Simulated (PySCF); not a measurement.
# CCSD(T)/STO-3G run of AlH2I (SMILES [H][Al]([H])[I])

What is the energy change on altering one bond length of AlH2I at CCSD(T)/STO-3G? Input form: a Python script.

The results are computed with PySCF 2.14.0.

14 further runs of the same task are left out: 1 that didn't finish, 13 set aside as unsound or not needed.

### 1 The system as given

The species is AlH2I (4 atoms), meant as a singlet with charge 0. As SMILES, `[H][Al]([H])[I]`. The shape comes from GFN2-xTB, which is rough for such elements, and wasn't checked as a minimum.

Bond lengths: Al1–I4 2.507 Å, Al1–H2 1.536 Å, Al1–H3 1.536 Å. Angles: H2–Al1–I4 121.9°, H3–Al1–I4 121.9°, H2–Al1–H3 116.2°.

### 2 The energy at CCSD(T)/STO-3G

The input, input.py:

```python
# AlH2I
from pyscf import gto, scf, cc

mol = gto.M(
    atom=[
    ('Al', (0.113430, 0.189630, 0.001250)),
    ('H', (1.649170, 0.216880, 0.010570)),
    ('H', (-0.589150, 1.555320, -0.022240)),
    ('I', (-1.173450, -1.961840, 0.010420)),
],
    verbose=3,
    basis='sto-3g',
    max_memory=1860,
)

mf = scf.RHF(mol)
mf.conv_tol = 1e-10
mf.kernel()
if not mf.converged:
    mf = mf.newton().run(mf.mo_coeff, mf.mo_occ)

mycc = cc.CCSD(mf, frozen=23)
mycc.kernel()
e_t = mycc.ccsd_t()
etot = mycc.e_tot + e_t
print('E(%s) = %.9f' % ('CCSD(T)', etot))
```

The run is started by

```sh
$ OMP_NUM_THREADS=1 python input.py
```

Output:

```text
converged SCF energy = -7090.92577104385
E(CCSD) = -7090.972524252908  E_corr = -0.04675320905606722
CCSD(T) correction = -0.000613306589626908
E(CCSD(T)) = -7090.973137559
```

Wall time 0.86 s (1 thread of Arm Neoverse V1, shared host); peak memory 0.1 GiB.

### 3 The distorted shape, same level

The input, input.py:

```python
from pyscf import gto, cc

mol = gto.M(
    atom='''
Al     1.276506    -1.706292     0.037874
H      4.178634    -1.654797     0.055486
H     -1.113332     2.939129    -0.042028
I     -1.155345    -5.771981     0.055203
''',
    unit='bohr',
    basis='sto-3g',
    spin=0,
    verbose=4,
    charge=0,
    max_memory=1860,
)

mf = mol.RHF()
mf.conv_tol = 1e-10
mf.kernel()
if not mf.converged:
    mf = mf.newton().run(mf.mo_coeff, mf.mo_occ)

mycc = cc.CCSD(mf, frozen=23)
mycc.kernel()
e_t = mycc.ccsd_t()
etot = mycc.e_tot + e_t
print('E(%s) = %.9f' % ('CCSD(T)', etot))
```

The run is started by

```sh
$ OMP_NUM_THREADS=1 python input.py
```

Output:

```text
PySCF version 2.14.0

[INPUT] num. atoms = 4
[INPUT] num. electrons = 68
[INPUT] charge = 0
[INPUT] spin (= nelec alpha-beta = 2S) = 0
[INPUT] symmetry False subgroup None
[INPUT] Mole.unit = bohr
[INPUT] Symbol           X                Y                Z      unit          X                Y                Z       unit  Magmom
[INPUT]  1 Al     0.675497884803  -0.902930841575   0.020042057686 AA    1.276506000000  -1.706292000000   0.037874000000 Bohr   0.0
[INPUT]  2 H      2.211237885575  -0.875680861099   0.029361926725 AA    4.178634000000  -1.654797000000   0.055486000000 Bohr   0.0
[INPUT]  3 H     -0.589149922588   1.555320086754  -0.022240259821 AA   -1.113332000000   2.939129000000  -0.042028000000 Bohr   0.0
[INPUT]  4 I     -0.611382244750  -3.054400807063   0.029212169574 AA   -1.155345000000  -5.771981000000   0.055203000000 Bohr   0.0

nuclear repulsion = 166.493915389567
number of shells = 18
number of NR pGTOs = 114
number of NR cGTOs = 38
basis = sto-3g
ecp = {}

******** <class 'pyscf.scf.hf.RHF'> ********
method = RHF
initial guess = minao
damping factor = 0
level_shift factor = 0
DIIS = <class 'pyscf.scf.diis.CDIIS'>
diis_start_cycle = 1
diis_space = 8
diis_damp = 0
SCF conv_tol = 1e-10
SCF conv_tol_grad = None
SCF max_cycles = 50
direct_scf = True
direct_scf_tol = 1e-13
Set gradient conv threshold to 1e-05
Initial guess from minao.
init E= -7068.13529166985
  HOMO = -0.279980589647838  LUMO = -0.141064771999127  gap/eV = 3.78009
cycle= 1 E= -7090.598532816  delta_E= -22.5  |g|= 0.318  |ddm|= 2.05
  HOMO = -0.176623911600295  LUMO = 0.101327412929884  gap/eV = 7.56344
cycle= 2 E= -7090.67102390172  delta_E= -0.0725  |g|= 0.127  |ddm|= 1.13
  HOMO = -0.194987743937017  LUMO = 0.124291105434492  gap/eV = 8.68802
cycle= 3 E= -7090.68297558653  delta_E= -0.012  |g|= 0.0381  |ddm|= 0.459
  HOMO = -0.177967250221345  LUMO = 0.140589081374768  gap/eV = 8.66836
cycle= 4 E= -7090.68414710855  delta_E= -0.00117  |g|= 0.00571  |ddm|= 0.105
  HOMO = -0.1796885448443  LUMO = 0.140002994147437  gap/eV = 8.69925
cycle= 5 E= -7090.68418701166  delta_E= -3.99e-05  |g|= 0.000624  |ddm|= 0.025
  HOMO = -0.179949108152603  LUMO = 0.139796152966005  gap/eV = 8.70071
cycle= 6 E= -7090.684187495  delta_E= -4.83e-07  |g|= 0.000161  |ddm|= 0.00274
  HOMO = -0.179859349959282  LUMO = 0.139838988174378  gap/eV = 8.69943
cycle= 7 E= -7090.68418752747  delta_E= -3.25e-08  |g|= 3.08e-05  |ddm|= 0.000696
  HOMO = -0.179870025197212  LUMO = 0.139839811903486  gap/eV = 8.69975
cycle= 8 E= -7090.68418752865  delta_E= -1.18e-09  |g|= 4.42e-06  |ddm|= 0.00014
  HOMO = -0.179868811052888  LUMO = 0.139838724795524  gap/eV = 8.69969
cycle= 9 E= -7090.68418752867  delta_E= -2.09e-11  |g|= 6.99e-07  |ddm|= 2.1e-05
  HOMO = -0.179868892322821  LUMO = 0.139838830918139  gap/eV = 8.69969
Extra cycle  E= -7090.68418752867  delta_E= 2.73e-12  |g|= 2.8e-07  |ddm|= 2.58e-06
converged SCF energy = -7090.68418752867

******** <class 'pyscf.cc.ccsd.CCSD'> ********
CC2 = 0
CCSD nocc = 11, nmo = 15
frozen orbitals 23
max_cycle = 50
direct = 0
conv_tol = 1e-07
conv_tol_normt = 1e-05
diis_space = 6
diis_start_cycle = 0
diis_start_energy_diff = 1e+09
Init t2, MP2 energy = -7090.76064962089  E_corr(MP2) -0.0764620922179568
Init E_corr(CCSD) = -0.0764620922180275
cycle = 1  E_corr(CCSD) = -0.102621000604285  dE = -0.0261589084  norm(t1,t2) = 0.148644
cycle = 2  E_corr(CCSD) = -0.117514210494975  dE = -0.0148932099  norm(t1,t2) = 0.0798297
cycle = 3  E_corr(CCSD) = -0.128165527968342  dE = -0.0106513175  norm(t1,t2) = 0.0382414
cycle = 4  E_corr(CCSD) = -0.128836569710601  dE = -0.000671041742  norm(t1,t2) = 0.0065457
cycle = 5  E_corr(CCSD) = -0.128480201109082  dE = 0.000356368602  norm(t1,t2) = 0.00185055
cycle = 6  E_corr(CCSD) = -0.128691996149902  dE = -0.000211795041  norm(t1,t2) = 0.000947056
cycle = 7  E_corr(CCSD) = -0.12868009760016  dE = 1.18985497e-05  norm(t1,t2) = 0.000336925
cycle = 8  E_corr(CCSD) = -0.128655165999343  dE = 2.49316008e-05  norm(t1,t2) = 0.000125623
cycle = 9  E_corr(CCSD) = -0.128657475346503  dE = -2.30934716e-06  norm(t1,t2) = 2.8913e-05
cycle = 10  E_corr(CCSD) = -0.128657857480934  dE = -3.82134431e-07  norm(t1,t2) = 1.30684e-05
cycle = 11  E_corr(CCSD) = -0.128657926602434  dE = -6.91215002e-08  norm(t1,t2) = 3.55224e-06
CCSD converged
E(CCSD) = -7090.81284545527  E_corr = -0.1286579266024341
CCSD(T) correction = -0.00340962967684892
E(CCSD(T)) = -7090.816255085
```

Run time: 1 s. Hardware: 1 thread of Arm Neoverse V1, shared host; peak memory 0.12 GiB.

### 4 What came out

At CCSD(T)/STO-3G, 23 core orbitals frozen:

| quantity | value |
| --- | --- |
| first shape: total energy | -7090.97314 Eh |
| first shape: dipole moment (Hartree–Fock density) | 2.93 D |
| first shape: HOMO energy (Hartree–Fock orbitals) | -7.00 eV |
| first shape: LUMO energy (Hartree–Fock orbitals) | 7.58 eV |
| first shape: HOMO–LUMO gap (Hartree–Fock orbitals) | 14.57 eV |
| first shape: correlation energy (23 core orbitals frozen) | -47.4 mEh |
| first shape: (T) correction | -0.61 mEh |
| first shape: T1 diagnostic | 0.006 |
| distorted shape: total energy | -7090.81626 Eh |
| distorted shape: dipole moment (Hartree–Fock density) | 2.40 D |
| distorted shape: HOMO energy (Hartree–Fock orbitals) | -4.89 eV |
| distorted shape: LUMO energy (Hartree–Fock orbitals) | 3.81 eV |
| distorted shape: HOMO–LUMO gap (Hartree–Fock orbitals) | 8.70 eV |
| distorted shape: correlation energy (23 core orbitals frozen) | -132.1 mEh |
| distorted shape: (T) correction | -3.41 mEh |
| distorted shape: T1 diagnostic | 0.028 |
| energy change with the Al1–H3 bond stretched from 1.536 to 2.765 Å | 4.269 eV |

**Reading.** With the Al1–H3 bond stretched from 1.536 to 2.765 Å the energy rises by 4.27 eV (412 kJ/mol). The first shape isn't relaxed at this level, so the change isn't measured from a minimum. The minimal basis adds a large error of its own. Mulliken charges (first shape) of the mean-field density run from -0.37 on I4 to +0.87 on Al1. The triples (first shape) make up 1.3 % of the correlation energy. Relativity is left out (first shape) although the molecule holds a heavy atom. The T1 diagnostic (distorted shape) of 0.028 is above the customary mark for such species, so a single reference may not serve. The triples (distorted shape) make up 2.6 % of the correlation energy.
